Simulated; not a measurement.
# C₄H₁₂O₄: energies up the ladder

One table from this session's results is given with a row withheld; the runs are named, their logs left out.

Method: the levels named in each step.

### The starting structure

Bond lengths (14 of 18 bonds, heavy atoms first): O1–C2 1.406 Å, C2–C3 1.544 Å, C3–O4 1.412 Å, O5–C6 1.413 Å, C6–C7 1.541 Å, C7–O8 1.405 Å, O1–H9 0.975 Å, C2–H10 1.096 Å, C2–H11 1.093 Å, C3–H12 1.097 Å, C3–H13 1.091 Å, O4–H14 0.969 Å, O5–H15 0.968 Å, C6–H16 1.097 Å. Angles (14 of 28 angles, heavy atoms first): O1–C2–C3 111.0°, C2–C3–O4 111.1°, O5–C6–C7 111.3°, C6–C7–O8 111.2°, O1–C2–H10 110.6°, O1–C2–H11 107.4°, C3–C2–H10 110.2°, C3–C2–H11 109.1°, C2–O1–H9 108.6°, C2–C3–H12 109.6°, C2–C3–H13 110.7°, O4–C3–H12 109.3°, O4–C3–H13 107.0°, C3–O4–H14 105.9°.

Coordinates:

```xyz
20

O    -0.5600   -1.6609   -1.4495
C     0.6985   -1.0830   -1.6913
C     0.5596    0.4066   -2.0722
O    -0.4044    1.0494   -1.2651
O    -1.1061   -0.6150    1.1439
C    -0.1283   -0.5086    2.1579
C     0.9180    0.5699    1.8151
O     0.3022    1.7600    1.3916
H    -0.8214   -1.4629   -0.5319
H     1.3469   -1.1908   -0.8140
H     1.1509   -1.6241   -2.5256
H     0.2657    0.4909   -3.1253
H     1.5034    0.9329   -1.9228
H    -1.2091    0.5145   -1.3370
H    -1.4784    0.2722    1.0369
H    -0.6143   -0.2579    3.1086
H     0.3443   -1.4878    2.2471
H     1.6080    0.1961    1.0486
H     1.4924    0.8036    2.7144
H     0.0769    1.6743    0.4475
```

The first run:

The input, input.yaml:

```yaml
crystal:
  periodic: [false, false, false]
  atoms:
    - { symbol: O, position_ang: [-0.55998, -1.66091, -1.44952] }
    - { symbol: C, position_ang: [0.6985, -1.08296, -1.69129] }
    - { symbol: C, position_ang: [0.55962, 0.40659, -2.07222] }
    - { symbol: O, position_ang: [-0.40438, 1.04945, -1.26511] }
    - { symbol: O, position_ang: [-1.10606, -0.61501, 1.14394] }
    - { symbol: C, position_ang: [-0.12826, -0.50863, 2.15792] }
    - { symbol: C, position_ang: [0.91798, 0.56989, 1.81513] }
    - { symbol: O, position_ang: [0.30221, 1.75999, 1.39157] }
    - { symbol: H, position_ang: [-0.82142, -1.46287, -0.53187] }
    - { symbol: H, position_ang: [1.34689, -1.19082, -0.81399] }
    - { symbol: H, position_ang: [1.15092, -1.62413, -2.52561] }
    - { symbol: H, position_ang: [0.26573, 0.4909, -3.12533] }
    - { symbol: H, position_ang: [1.50342, 0.93291, -1.92283] }
    - { symbol: H, position_ang: [-1.20909, 0.51451, -1.33701] }
    - { symbol: H, position_ang: [-1.47835, 0.27225, 1.03686] }
    - { symbol: H, position_ang: [-0.6143, -0.25789, 3.10861] }
    - { symbol: H, position_ang: [0.34432, -1.4878, 2.24715] }
    - { symbol: H, position_ang: [1.60796, 0.19614, 1.04856] }
    - { symbol: H, position_ang: [1.49241, 0.80361, 2.71436] }
    - { symbol: H, position_ang: [0.0769, 1.67434, 0.44748] }
basis:
  gaussian: { orbitals: def2-SVP }
hamiltonian:
  xc: pbe
  dispersion: d4
relax:
  f_tol: 0.03
  max_steps: 200
```

The run is started by

```bash
> dft run input.yaml --threads 8 --pin off --max-ram 22528MiB --backend cpu --events-out ev --progress --plain --runs-dir out
```

Steps of the session up to this table: A rough first relaxation, PBE-D4/def2-SVP; Relaxation, PBE0-D4/def2-TZVP; Relaxation, PBE0-D4/def2-SVP; Frequencies, PBE0-D4/def2-SVP; Single point, PBE-D4/def2-TZVPP; Single point, r2SCAN-D4/def2-TZVPP; Single point, B3LYP-D4/def2-TZVPP; Single point, wB97M-V/def2-TZVPP; Single point, B2PLYP/def2-TZVPP; Single point, PBE0-D4/def2-TZVPP; Single point, LDA/def2-TZVPP; Single point, PBE0-D4/def2-SVP; Single point, PBE-D4/def2-SVP; The cation of multiplicity 2 at the same geometry, PBE0-D4/def2-TZVPP; The cation of multiplicity 2 at the same geometry, PBE-D4/def2-TZVPP; The cation of multiplicity 2 at the same geometry, r2SCAN-D4/def2-TZVPP; The cation of multiplicity 2 at the same geometry, B3LYP-D4/def2-TZVPP; The cation of multiplicity 2 at the same geometry, wB97M-V/def2-TZVPP; The cation of multiplicity 2 at the same geometry, B2PLYP/def2-TZVPP.

One table of the session follows, with a row left open; its other results are not shown here.

It belongs to the step «Vertical ionisation energy». 

| level | vertical ionisation energy (eV) | from B2PLYP/def2-TZVPP (eV) |
| --- | --- | --- |
| PBE0-D4/def2-TZVPP | 9.617 | -0.624 |
| PBE-D4/def2-TZVPP | 8.839 | -1.401 |
| r2SCAN-D4/def2-TZVPP | ? | ? |
| B3LYP-D4/def2-TZVPP | 9.583 | -0.658 |
| wB97M-V/def2-TZVPP | 10.208 | -0.032 |
| B2PLYP/def2-TZVPP | 10.241 | +0.000 |

Q: Estimate the row for r2SCAN-D4/def2-TZVPP from the others.

As computed: vertical ionisation energy (eV): 9.071; from B2PLYP/def2-TZVPP (eV): -1.170. In the column «vertical ionisation energy (eV)» it lies between PBE-D4/def2-TZVPP (8.839) and B3LYP-D4/def2-TZVPP (9.583).

Timing: 19 timed runs behind this (inputs of 20 atoms) took 0.64 to 56 s of wall time each (median 7.4 s), on 8 threads of Intel Xeon 6975P-C (Granite Rapids). For example: PBE-D4/def2-SVP single point, 0.64 s; LDA/def2-TZVPP single point, 1.2 s; B3LYP-D4/def2-TZVPP single point, 2.3 s; B2PLYP/def2-TZVPP single point, 5.4 s; PBE0-D4/def2-SVP relaxation, 12 s; PBE0-D4/def2-SVP vibrational analysis, 56 s. This isn't a like-for-like benchmark. The hosts were shared, and the program was a development build.
